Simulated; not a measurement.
# Mo2Pd: one candidate structure, part 2 of 2

Aim: relax Mo2Pd from this start, cubic Laves (C15) type (Fd-3m, No. 227), and see where it ends.

DFT PBE, scalar-relativistic, plane waves, PAW. Earlier steps stand in the parts before.

### 4 Relaxing cell and atoms

input.yaml

```yaml
crystal:
  lattice:
    - [0.0, 3.6564553375, 3.6564553375]
    - [3.6564553375, 0.0, 3.6564553375]
    - [3.6564553375, 3.6564553375, 0.0]
  atoms:
    - { symbol: Mo, position: [0.125, 0.125, 0.125] }
    - { symbol: Mo, position: [0.625, 0.125, 0.125] }
    - { symbol: Mo, position: [0.125, 0.125, 0.625] }
    - { symbol: Mo, position: [0.125, 0.625, 0.125] }
    - { symbol: Pd, position: [0.5, 0.5, 0.5] }
    - { symbol: Pd, position: [0.75, 0.75, 0.75] }
basis:
  ecutwfc: 420
kpoints:
  mp_grid: { grid: [10, 10, 10] }
hamiltonian:
  xc: pbe
scf:
  occupations: { method: gaussian, width: 0.1 }
output:
  forces: true
  stress: true
  eigenvalues: true
relax:
  adjacent_minimum: "off"
  f_tol: 0.01
  max_steps: 80
  cell: { stress_tol: 0.05 }
```

Command:

```sh
dft run input.yaml --threads 1 --pin off --max-ram 2560MiB --backend cpu --events-out ev --progress --plain --runs-dir out
```

The program printed:

```text
Warning: RAYON_NUM_THREADS=1 ignored (pool sized by the plan → 1); use --threads N
Engine: dft, aarch64-unknown-linux-gnu
Pseudopotentials: kind: paw
Pseudopotential: Mo, paw, valence charge 14, recommended cutoff 420 eV (normal), Mo.paw
Pseudopotential: Pd, paw, valence charge 18, recommended cutoff 420 eV (normal), Pd.paw
Functional definition: PBE
  parameter kappa = 0.804
  parameter beta = 0.06672455060314922
  exchange = pbe_x(kappa = kappa, mu = beta*pi^2/3)
  correlation = pbe_c(beta = beta)
Crystal: 6 atoms, lattice volume = 97.771 Å³
Basis set: ecut = 420 eV, 1917 PW (Γ), exchange–correlation on 72×72×72 points (8 copies of the dense FFT grid, shifted against one another)
Bands: 56, of which v1, the nominal top of the filled ones, is band 46 counted from 1 (45 counted from 0)
Symmetry: 48 space group operations
Space group: Fd-3m (ITA 227), of the structure as read, at distance tolerance 4.6e-5 Å
k-points: 47 of 1000
Non-local potential: Mo, projectors of the file, l = 0: 3, l = 1: 2, l = 2: 2, l = 3: 1
Non-local potential: Pd, projectors of the file, l = 0: 2, l = 1: 2, l = 2: 2, l = 3: 1
PAW form: soft (Blöchl's): semilocal exchange-correlation on the pseudo side does not see the compensation charge
PAW one-centre angular grid: Mo, 590 points (default); XC on 64 Gauss nodes
PAW one-centre angular grid: Pd, 590 points (default); XC on 64 Gauss nodes
Initial density: superposition of atomic densities (neutral atoms: chi_scale 0, normalization atom), corrected by the library's trained network
Initial wavefunctions: pseudopotential atomic-orbital guess
Functional: x = pbe(κ = 0.804, μ = 0.2195149727645171), c = pbe(β = 0.06672455060314922)
SCF iter   1: F=—  HF=-33768.304611 eV  |F-HF|=—  |Δ(HF+E_count)|=         —  Δρ=1.26e-2  dr2=3.88e-1  ethr=1.77e-3  ⟨swp⟩=5.2  Hψ=8974  notcnv=0
preconditioner: auto → Kerker (q_TF=auto, 2.701 Å⁻¹)  [metal: Δε(μ)=0.065 eV  Ē_g=4.597 eV  σ=0.100 eV  W_gap=0.35  n_scr=26 (ndim 8)  ℏωp=24.9 eV  f_vac=0.000  D(μ)=4.29/eV (n_scr^D=26)]
SCF iter   2: F=—  HF=-33768.271767 eV  |F-HF|=—  |Δ(HF+E_count)|=   3.28e-2  Δρ=6.21e-3  dr2=1.16e-1  ethr=4.21e-4  ⟨swp⟩=1.0  Hψ=3055  notcnv=0
SCF iter   3: F=—  HF=-33768.254338 eV  |F-HF|=—  |Δ(HF+E_count)|=   1.74e-2  Δρ=1.23e-3  dr2=4.24e-3  ethr=1.26e-4  ⟨swp⟩=1.7  Hψ=2693  notcnv=0
SCF iter   4: F=—  HF=-33768.253610 eV  |F-HF|=—  |Δ(HF+E_count)|=   7.28e-4  Δρ=3.55e-4  dr2=1.36e-4  ethr=4.61e-6  ⟨swp⟩=1.9  Hψ=3045  notcnv=0
SCF iter   5: F=—  HF=-33768.253579 eV  |F-HF|=—  |Δ(HF+E_count)|=   3.13e-5  Δρ=8.71e-5  dr2=8.03e-6  ethr=1.48e-7  ⟨swp⟩=2.0  Hψ=3523  notcnv=0
SCF iter   6: F=—  HF=-33768.253581 eV  |F-HF|=—  |Δ(HF+E_count)|=   1.93e-6  Δρ=1.53e-5  dr2=1.92e-7  ethr=8.72e-9  ⟨swp⟩=2.2  Hψ=3463  notcnv=0  defer=4
SCF iter   7: F=-33768.253581 eV  HF=-33768.253581 eV  |F-HF|=4.37e-10  |Δ(HF+E_count)|=   1.48e-8  Δρ=3.12e-6  dr2=7.15e-9  ethr=1.09e-10  ⟨swp⟩=8.6  Hψ=9101  notcnv=0
SCF 1 converged in 7 iterations: F = -33768.253581 eV  dr2 = 7.15e-9
relax step   1: F+E_penalty+E_count = -33768.25358068 eV  Δ(F+E_penalty+E_count) = +0.000e0 eV  max|allowed force component| = 1.311e-17 eV/Å  Δτ_max = 0.0000 Å  P = -0.604 GPa  Ω = 97.771 Å³  (7 SCF iters, dr2 threshold 1.00e-7 eV, accepted)
Crystal: 6 atoms, lattice volume = 97.131 Å³
Initial density: handed on by an earlier stage of this run
Initial wavefunctions: those handed on with the density
iter 1 solved again at ethr=9.40e-6 eV; its pass at ethr=3.10e-3 eV (dr2=8.65e-3 eV) is discarded
SCF iter   1: F=—  HF=-33768.254532 eV  |F-HF|=—  |Δ(HF+E_count)|=         —  Δρ=1.99e-3  dr2=8.78e-3  ethr=9.40e-6  ⟨swp⟩=1.1  Hψ=8266  notcnv=0
preconditioner: auto → Kerker (q_TF=auto, 2.704 Å⁻¹)  [metal: Δε(μ)=0.014 eV  Ē_g=4.704 eV  σ=0.100 eV  W_gap=0.08  n_scr=26 (ndim 8)  ℏωp=25.0 eV  f_vac=0.000  D(μ)=4.61/eV (n_scr^D=50)]
SCF iter   2: F=—  HF=-33768.253812 eV  |F-HF|=—  |Δ(HF+E_count)|=   7.20e-4  Δρ=8.66e-4  dr2=2.05e-3  ethr=9.40e-6  ⟨swp⟩=1.0  Hψ=2632  notcnv=0
SCF iter   3: F=—  HF=-33768.253566 eV  |F-HF|=—  |Δ(HF+E_count)|=   2.45e-4  Δρ=1.74e-4  dr2=8.90e-5  ethr=2.23e-6  ⟨swp⟩=1.1  Hψ=2653  notcnv=0
SCF iter   4: F=—  HF=-33768.253556 eV  |F-HF|=—  |Δ(HF+E_count)|=   1.05e-5  Δρ=3.47e-5  dr2=9.06e-7  ethr=9.67e-8  ⟨swp⟩=2.0  Hψ=3454  notcnv=0
iter 5 did not close the SCF: its close was put off for the readings that it lacked (scf_convergence_deferred on its scf_iter line)
SCF iter   5: F=-33768.253556 eV  HF=-33768.253556 eV  |F-HF|=4.47e-8  |Δ(HF+E_count)|=   1.35e-7  Δρ=6.90e-6  dr2=7.32e-8  ethr=9.85e-10  ⟨swp⟩=2.5  Hψ=4554  notcnv=0
SCF iter   6: F=-33768.253556 eV  HF=-33768.253556 eV  |F-HF|=4.80e-10  |Δ(HF+E_count)|=   2.48e-9  Δρ=1.33e-6  dr2=1.64e-9  ethr=7.96e-11  ⟨swp⟩=1.8  Hψ=6917  notcnv=0
SCF 2 converged in 6 iterations: F = -33768.253556 eV  dr2 = 1.64e-9
relax step   2: F+E_penalty+E_count = -33768.25355556 eV  Δ(F+E_penalty+E_count) = +2.512e-5 eV  max|allowed force component| = 9.869e-17 eV/Å  Δτ_max = 0.0000 Å  P = +0.722 GPa  Ω = 97.131 Å³  energy of the carried Pulay correction = +1.935e-4 eV  (6 SCF iters, dr2 threshold 6.00e-7 eV, rejected (line search))
Crystal: 6 atoms, lattice volume = 97.479 Å³
iter 1 solved again at ethr=2.73e-6 eV; its pass at ethr=3.10e-3 eV (dr2=2.51e-3 eV) is discarded
SCF iter   1: F=—  HF=-33768.254510 eV  |F-HF|=—  |Δ(HF+E_count)|=         —  Δρ=1.08e-3  dr2=2.59e-3  ethr=2.73e-6  ⟨swp⟩=1.0  Hψ=7904  notcnv=0
preconditioner: auto → Kerker (q_TF=auto, 2.702 Å⁻¹)  [metal: Δε(μ)=0.016 eV  Ē_g=4.702 eV  σ=0.100 eV  W_gap=0.09  n_scr=26 (ndim 8)  ℏωp=24.9 eV  f_vac=0.000  D(μ)=4.65/eV (n_scr^D=50)]
SCF iter   2: F=—  HF=-33768.254297 eV  |F-HF|=—  |Δ(HF+E_count)|=   2.14e-4  Δρ=4.68e-4  dr2=6.03e-4  ethr=2.73e-6  ⟨swp⟩=1.0  Hψ=2632  notcnv=0
SCF iter   3: F=—  HF=-33768.254223 eV  |F-HF|=—  |Δ(HF+E_count)|=   7.38e-5  Δρ=9.28e-5  dr2=2.48e-5  ethr=6.55e-7  ⟨swp⟩=1.1  Hψ=2653  notcnv=0
SCF iter   4: F=—  HF=-33768.254224 eV  |F-HF|=—  |Δ(HF+E_count)|=   1.21e-6  Δρ=1.83e-5  dr2=2.60e-7  ethr=2.69e-8  ⟨swp⟩=2.0  Hψ=3511  notcnv=0
SCF iter   5: F=—  HF=-33768.254226 eV  |F-HF|=—  |Δ(HF+E_count)|=   1.43e-6  Δρ=3.71e-6  dr2=2.15e-8  ethr=2.82e-10  ⟨swp⟩=2.8  Hψ=5091  notcnv=0
SCF iter   6: F=—  HF=-33768.254226 eV  |F-HF|=—  |Δ(HF+E_count)|=   1.14e-9  Δρ=7.73e-7  dr2=4.39e-10  ethr=2.33e-11  ⟨swp⟩=2.0  Hψ=3580  notcnv=0
SCF iter   7: F=-33768.254226 eV  HF=-33768.254226 eV  |F-HF|=7.28e-12  |Δ(HF+E_count)|=  5.82e-11  Δρ=2.08e-7  dr2=4.28e-11  ethr=1.00e-12  ⟨swp⟩=4.0  Hψ=8517  notcnv=0
SCF 3 converged in 7 iterations: F = -33768.254226 eV  dr2 = 4.28e-11
relax step   3: F+E_penalty+E_count = -33768.25422575 eV  Δ(F+E_penalty+E_count) = -6.451e-4 eV  max|allowed force component| = 3.701e-17 eV/Å  Δτ_max = 0.0000 Å  P = -0.004 GPa  Ω = 97.479 Å³  energy of the carried Pulay correction = +8.833e-5 eV  (7 SCF iters, accepted)
Initial wavefunctions: pseudopotential atomic-orbital guess (no wavefunctions were taken with the density)
iter 1 solved again at ethr=2.52e-8 eV; its pass at ethr=3.10e-3 eV (dr2=2.31e-5 eV) is discarded
SCF iter   1: F=—  HF=-33768.254130 eV  |F-HF|=—  |Δ(HF+E_count)|=         —  Δρ=7.39e-6  dr2=8.27e-9  ethr=2.52e-8  ⟨swp⟩=3.1  Hψ=15699  notcnv=0
preconditioner: auto → Kerker (q_TF=auto, 2.702 Å⁻¹)  [metal: Δε(μ)=0.019 eV  Ē_g=4.696 eV  σ=0.100 eV  W_gap=0.11  n_scr=26 (ndim 8)  ℏωp=24.9 eV  f_vac=0.000  D(μ)=4.64/eV (n_scr^D=50)]
SCF iter   2: F=—  HF=-33768.254129 eV  |F-HF|=—  |Δ(HF+E_count)|=   5.78e-7  Δρ=3.93e-6  dr2=2.60e-9  ethr=8.99e-12  ⟨swp⟩=2.3  Hψ=4855  notcnv=0
iter 3 did not close the SCF: its close was put off for the readings that it lacked (scf_convergence_deferred on its scf_iter line)
SCF iter   3: F=-33768.254129 eV  HF=-33768.254129 eV  |F-HF|=2.18e-11  |Δ(HF+E_count)|=   1.11e-9  Δρ=5.09e-7  dr2=5.00e-11  ethr=2.83e-12  ⟨swp⟩=2.6  Hψ=4652  notcnv=0
iter 4 did not close the SCF: its close was put off for the readings that it lacked (scf_convergence_deferred on its scf_iter line)
SCF iter   4: F=-33768.254129 eV  HF=-33768.254129 eV  |F-HF|=7.28e-12  |Δ(HF+E_count)|=  3.64e-11  Δρ=9.29e-8  dr2=3.38e-12  ethr=1.00e-12  ⟨swp⟩=1.0  Hψ=2632  notcnv=0
iter 5 did not close the SCF: its close was put off for the readings that it lacked (scf_convergence_deferred on its scf_iter line)
SCF iter   5: F=-33768.254129 eV  HF=-33768.254129 eV  |F-HF|=7.28e-12  |Δ(HF+E_count)|=  7.28e-12  Δρ=1.47e-8  dr2=1.71e-13  ethr=1.00e-12  ⟨swp⟩=1.0  Hψ=2632  notcnv=0
iter 6 did not close the SCF: its close was put off for the readings that it lacked (scf_convergence_deferred on its scf_iter line)
SCF iter   6: F=-33768.254129 eV  HF=-33768.254129 eV  |F-HF|=7.28e-12  |Δ(HF+E_count)|=    0.00e0  Δρ=2.28e-9  dr2=5.21e-15  ethr=1.00e-12  ⟨swp⟩=1.0  Hψ=2632  notcnv=0
SCF iter   7: F=-33768.254129 eV  HF=-33768.254129 eV  |F-HF|=0.00e0  |Δ(HF+E_count)|=    0.00e0  Δρ=5.05e-10  dr2=1.94e-16  ethr=1.00e-12  ⟨swp⟩=1.0  Hψ=5452  notcnv=0
SCF 4 converged in 7 iterations: F = -33768.254129 eV  dr2 = 1.94e-16
relax step   4: F+E_penalty+E_count = -33768.25412913 eV  Δ(F+E_penalty+E_count) = +9.662e-5 eV  max|allowed force component| = 5.011e-17 eV/Å  Δτ_max = 0.0000 Å  P = -0.003 GPa  Ω = 97.479 Å³  stress off target by 2.78e-3 GPa  SCF on the basis re-selected at this cell (its energy is not comparable with the rows above)  (7 SCF iters)
basis re-selected at this cell: Δ(F+E_penalty+E_count) = +9.662e-5 eV, ΔP = +0.001 GPa vs the last step (what re-selecting the basis moved, of the pressure what is left beyond the Pulay correction that the steps carried, after the strain that the cell walked since its last selection, with what the two solves' SCF thresholds leave and, on support functions, any second-order correction that the steps lacked; it is no measure of the basis error at this ecutwfc). This SCF's stress stands 2.78e-3 GPa from its target on what of the cell is left free (relax.cell.stress_tol is 5.00e-2 GPa) and its largest allowed force component is 5.01e-17 eV/Å (relax.f_tol is 1.00e-2 eV/Å): within both
SCF converged after 7 iterations
Free energy (F): -33768.254129 eV
Harris-Foulkes:  -33768.254129 eV  (|F-HF|=0.00e0)
Internal energy: -33768.230931 eV  (E = F + TS)
E sigma→0 (E₀):  -33768.242530 eV
Entropy (-TS):   -0.023198 eV (-3.866 meV/atom)
Fermi energy:    19.391696 eV
--- Per-component energies (eV) ---
  E_band       = -612.093889
  E_kinetic    = 2792.878905
  E_local      = -7254.129771  (includes V_loc(G=0)·N_el)
  E_nonlocal   = 1009.388998
  E_hartree    = 2706.890129
  E_xc         = -1070.562500
  E_vxc        = -1338.295481  (∫ρ·V_xc dr)
  E_paw        = -20306.370714  (= ΣΔE_a)
  E_vpaw       = -1235.717333  (= ΣTr[D̂ρ^β])
  E_aug_tail   = 0.000534  (compensation charges beyond the density's cutoff)
  E_ewald      = -11646.326513
  E_smearing   = -0.023198  (= −TS)
  E_closure    = -0.000000  (closes the sum)
  Σ components = -33768.254129   (vs F -33768.254129, Δ=0.00e0)
--- Forces (eV/Å), atoms counted from 1 ---
  atom   1  Mo     0.00000000    -0.00000000     0.00000000
  atom   2  Mo     0.00000000     0.00000000     0.00000000
  atom   3  Mo    -0.00000000    -0.00000000     0.00000000
  atom   4  Mo     0.00000000    -0.00000000     0.00000000
  atom   5  Pd     0.00000000     0.00000000    -0.00000000
  atom   6  Pd    -0.00000000    -0.00000000     0.00000000
  max |Σ_I F_I| component: 9.25e-18 eV/Å
--- Stress (GPa, compression-positive) ---
       -0.002777       0.000000       0.000000
        0.000000      -0.002777       0.000000
        0.000000       0.000000      -0.002777
  P = ⅓ Tr σ = -0.0028 GPa (-0.028 kbar)
--- Band table (eV; the first three rows and the last of 47) ---
  k-point 0: bands = ["-65.1775", "-65.1727", "-41.8030", "-41.3871", "-41.3871", "-41.3871", "-30.8905", "-30.8905", "-30.8905", "-30.8669", "-30.8669", "-30.8669", "-17.2367", "-16.2465", "-16.2465", "-16.2465", "-15.9403", "-15.9403", "-15.1083", "-15.1083", "-15.1083", "-14.7728", "-14.7728", "-14.7728", "12.4486", "13.0817", "14.6328", "14.6328", "14.6328", "15.5721", "15.5721", "15.5721", "15.9830", "15.9830", "16.0739", "16.0739", "16.7040", "16.7040", "16.7040", "17.4602", "17.4602", "17.4795", "17.4795", "17.4795", "21.1871", "21.1871", "21.1871", "21.7752", "21.7752", "21.7752", "21.9873", "21.9873", "22.5157", "23.3269", "23.3269", "23.3269"]
  k-point 1: bands = ["-65.1774", "-65.1728", "-41.7957", "-41.3950", "-41.3871", "-41.3871", "-30.8907", "-30.8907", "-30.8903", "-30.8670", "-30.8667", "-30.8667", "-17.2018", "-16.2372", "-16.2304", "-16.2304", "-15.9324", "-15.9324", "-15.1285", "-15.1285", "-15.1083", "-14.8273", "-14.7803", "-14.7803", "12.5662", "13.1807", "14.6815", "14.6883", "14.6883", "15.4233", "15.5418", "15.5418", "16.0665", "16.0665", "16.1184", "16.1184", "16.7183", "16.7183", "16.7512", "17.4462", "17.4462", "17.4840", "17.5071", "17.5071", "21.1183", "21.1183", "21.1672", "21.3811", "21.6843", "21.6843", "21.7898", "21.7898", "22.5738", "23.0954", "23.3703", "23.3703"]
  k-point 2: bands = ["-65.1772", "-65.1731", "-41.7751", "-41.4172", "-41.3872", "-41.3872", "-30.8913", "-30.8913", "-30.8899", "-30.8672", "-30.8661", "-30.8661", "-17.1067", "-16.2041", "-16.1894", "-16.1894", "-15.9035", "-15.9035", "-15.1910", "-15.1910", "-15.1082", "-14.9826", "-14.7973", "-14.7973", "12.9013", "13.4482", "14.7753", "14.8308", "14.8308", "15.1881", "15.5332", "15.5332", "16.1571", "16.1571", "16.2454", "16.2454", "16.7663", "16.8135", "16.8135", "17.3938", "17.3938", "17.4985", "17.6404", "17.6404", "20.5621", "20.7872", "20.7872", "21.1157", "21.2728", "21.2728", "21.7569", "21.7773", "21.7773", "23.0794", "23.0794", "23.4232"]
  k-point 46: bands = ["-65.1751", "-65.1751", "-41.5991", "-41.5991", "-41.3877", "-41.3877", "-30.8943", "-30.8943", "-30.8786", "-30.8786", "-30.8627", "-30.8627", "-16.3708", "-16.3708", "-15.9487", "-15.9487", "-15.6520", "-15.6520", "-15.6262", "-15.6262", "-15.3065", "-15.3065", "-14.9677", "-14.9677", "14.8429", "14.8429", "14.9912", "14.9912", "15.5874", "15.5874", "15.8578", "15.8578", "16.1623", "16.1623", "16.5639", "16.5639", "16.9077", "16.9077", "17.1384", "17.1384", "17.6318", "17.6318", "18.3999", "18.3999", "18.6182", "18.6182", "19.4742", "19.4742", "19.8616", "19.8616", "20.4288", "20.4288", "21.5817", "21.5817", "22.2647", "22.2647"]
--- Relaxed structure (3 steps of the walk, 2 accepted, 1 SCFs on fresh bases) ---
  F+E_penalty+E_count = -33768.25412913 eV   max|allowed force component| = 5.011e-17 eV/Å   (the final SCF, on the basis selected at the relaxed cell)
  cell:  # Å, volume = 97.4786 Å³
    - [-8.916901057567282e-35, 3.6528045501698934, 3.6528045501698934]
    - [3.6528045501698934, -9.55382256167923e-35, 3.6528045501698934]
    - [3.6528045501698934, 3.6528045501698934, 1.2738430082238974e-35]
  atoms:
    - { symbol: Mo, position: [0.125, 0.125, 0.125] }
    - { symbol: Mo, position: [0.625, 0.125, 0.125] }
    - { symbol: Mo, position: [0.125, 0.125, 0.625] }
    - { symbol: Mo, position: [0.125, 0.625, 0.125] }
    - { symbol: Pd, position: [0.5, 0.5, 0.5] }
    - { symbol: Pd, position: [0.75, 0.75, 0.75] }
```

Wall time 61 s (1 thread of Arm Neoverse V1, shared host); peak memory 0.49 GiB.

Step by step:

```csv
step,energy from step 1 (eV/cell),largest force component (eV/Å),pressure (GPa),volume (Å³)
1,0.0000,0.0000,-0.60,97.77
2,0.0000,0.0000,0.72,97.13
3,-0.0006,0.0000,0.00,97.48
4,-0.0005,0.0000,0.00,97.48
```

Step 1 is the start. Step 4 repeats the geometry before it on a plane-wave basis chosen anew for that cell, so its energy need not be comparable with the rows above. Step 2 was tried and not accepted.

Lengths and angles in the start's conventional setting:

|  | before | after | change |
| --- | --- | --- | --- |
| a (Å) | 7.313 | 7.306 | -0.1 % |
| b (Å) | 7.313 | 7.306 | -0.1 % |
| c (Å) | 7.313 | 7.306 | -0.1 % |
| volume (Å³/atom) | 16.30 | 16.25 | -0.3 % |
| shortest distance (Å) | 2.586 | 2.583 | -0.1 % |
| space group (0.01 Å) | Fd-3m | Fd-3m | same |

The run keeps the 48 symmetry operations of the start, so it could not have lowered the symmetry.

### 5 Results

What follows sums up all 2 parts. Changes of volume or cell count from the first structure of part 1.

Formation energies count from the elements, computed with the same settings in runs not shown here.

| quantity | value |
| --- | --- |
| cell (conventional) | a = 7.306 Å, b = 7.306 Å, c = 7.306 Å, α = 90.00°, β = 90.00°, γ = 90.00° |
| space group | Fd-3m (No. 227) |
| volume | 16.25 Å³/atom |
| gap on the mesh | none (metal) |
| formation energy from the elements | +0.259 eV/atom |

**Reading.** The space group stayed Fd-3m, and from the first guess the volume went from 14.69 to 16.25 Å³/atom. The formation energy of +0.26 eV/atom is positive, so the elements lie lower than this structure; another structure of the compound can lie lower.
